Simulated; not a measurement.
## CH3FOSSi, SMILES O[Si]1(F)CS1: a ladder of methods at one geometry, step by step

Program: the Python package of the program (0.2.0).

Run as a notebook:

```python
from pathlib import Path

import dft as az
import numpy as np
```

```python
BASIS = "def2-SVP"
```

```python
GEOMETRY = """
O    -0.11930    1.09810    1.55050
Si    0.44100   -0.05590    0.59330
F     1.99770    0.01560    0.47990
C    -0.38780   -0.88060   -0.69580
S    -0.23660    0.61560   -1.42710
H    -0.22190    2.01660    1.08720
H    -1.46140   -1.16050   -0.46320
H     0.08050   -1.70610   -1.18060
"""
```

```python
system = az.Crystal.molecule()
for line in GEOMETRY.strip().splitlines():
    symbol, *xyz = line.split()
    system = system.atom(symbol, [float(v) for v in xyz])
```

```python
job = system.calculation().basis(gaussian=BASIS)
```

```python
print("functional    E (Ha)        dipole (D)   HOMO (eV)  LUMO (eV)")
for name in ["pbe", "cam_b3lyp", "lc_wpbe", "r2scan", "b3lyp"]:
    report = job.functional(name).forces().orbitals().run(runs_dir="runs").report
    lines = Path(report["orbitals_path"]).read_text().splitlines()
    field_of = lambda key: [line.split("=")[1].strip() for line in lines if line.startswith(key)]
    orbitals = [(27.211386 * float(e), s, float(n)) for e, s, n in zip(field_of("Ene="), field_of("Spin="), field_of("Occup="))]
    homo = max(e for e, _, n in orbitals if n > 0.5)
    lumo = min(e for e, _, n in orbitals if n < 0.5)
    dipole = 4.803205 * np.linalg.norm(report["charge_distribution"]["dipole_moment_e_ang"])
    print(f"{name:10s} {report['free_energy_ev'] / 27.211386246:14.6f} {dipole:9.3f} {homo:11.3f} {lumo:10.3f}")
```

    functional    E (Ha)        dipole (D)   HOMO (eV)  LUMO (eV)
    pbe           -901.770310     2.056      -4.895     -2.855
    cam_b3lyp     -902.254930     2.440      -7.333     -1.014
    lc_wpbe       -901.981444     2.769      -8.760      0.128
    r2scan        -902.163801     2.320      -5.181     -2.729
    b3lyp         -902.342857     2.238      -5.823     -2.277

Total energies depend on the basis set; only differences at equal settings carry meaning. The geometry is a force-field or estimated start, not a minimum of this method, and the basis set is short of its limit. A lower total doesn't mark the better method: functionals have no common bound, and MP2 and coupled cluster aren't variational. b3lyp holds the VWN-RPA fit, as in Gaussian; the form of ORCA and Turbomole is b3lyp5. Levels such as HOMO and LUMO are orbital energies: with these approximate functionals they aren't the ionisation energy and electron affinity, and their gap isn't the fundamental gap. Run time: 12 s on 1 thread of Intel(R) Xeon(R) 6975P-C (Granite Rapids), with other jobs on the host, peak memory 0.28 GiB.

(Lines on the test bed's own set-up are left out of the output.)
